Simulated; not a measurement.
# NaLi2: the cost of one run

Method: DFT PBEsol, scalar-relativistic, plane waves, PAW.

1 further run of the same task is left out (set aside as unsound or not needed). Runs told in other sessions of the task aren't counted.

### Step 1. The starting structure

The structure is cubic, space group Fd-3m (No. 227). Conventional cell: a = 7.851 Å, b = 7.851 Å, c = 7.851 Å, α = 90.00°, β = 90.00°, γ = 90.00°. Around Na (site symmetry -43m) lie 12 Ag at 3.25 Å and 4 Na at 3.40 Å. Ag (site symmetry -3m) is surrounded by 6 Ag at 2.78 Å and 6 Na at 3.25 Å.

Structure file:

```cif
data_structure
_symmetry_space_group_name_H-M 'Fd-3m:1'
_symmetry_Int_Tables_number 227
_cell_length_a 7.8507
_cell_length_b 7.8507
_cell_length_c 7.8507
_cell_angle_alpha 90.000
_cell_angle_beta 90.000
_cell_angle_gamma 90.000
_cell_volume 483.86
loop_
_atom_site_label
_atom_site_type_symbol
_atom_site_symmetry_multiplicity
_atom_site_Wyckoff_symbol
_atom_site_fract_x
_atom_site_fract_y
_atom_site_fract_z
_atom_site_occupancy
Na1 Na 8 a 0.50000 0.00000 0.50000 1
Ag1 Ag 16 d 0.12500 0.62500 0.12500 1
```

This cell was relaxed beforehand with the same method: volume 20.16 Å³/atom, gap on the mesh none (metal).

### Step 2. Ag → Li: the starting cell

NaLi2 starts from the relaxed positions of NaAg2, with all lengths scaled by 0.948, a guess from tabulated radii.

### Step 3. Probe: one point at the start (NaLi2)

Input file input.yaml:

```yaml
crystal:
  lattice:
    - [0.0, 3.7229449001, 3.7229449001]
    - [3.7229449001, 0.0, 3.7229449001]
    - [3.7229449001, 3.7229449001, 0.0]
  atoms:
    - { symbol: Na, position: [0.5, 0.5, 0.5] }
    - { symbol: Na, position: [0.75, 0.75, 0.75] }
    - { symbol: Li, position: [0.125, 0.125, 0.125] }
    - { symbol: Li, position: [0.625, 0.125, 0.125] }
    - { symbol: Li, position: [0.125, 0.125, 0.625] }
    - { symbol: Li, position: [0.125, 0.625, 0.125] }
basis:
  ecutwfc: 420
kpoints:
  mp_grid: { grid: [4, 4, 4] }
hamiltonian:
  xc: pbesol
scf:
  occupations: { method: gaussian, width: 0.1 }
output:
  forces: true
  stress: true
  eigenvalues: true
```

On the command line:

```
> dft run input.yaml --threads 1 --pin off --max-ram 2560MiB --backend cpu --events-out ev --progress --plain --runs-dir out
```

Q: Estimate wall time and peak memory on 1 thread of Arm Neoverse V2, shared host.

About 1.1 s, with a peak of 0.3 GiB.
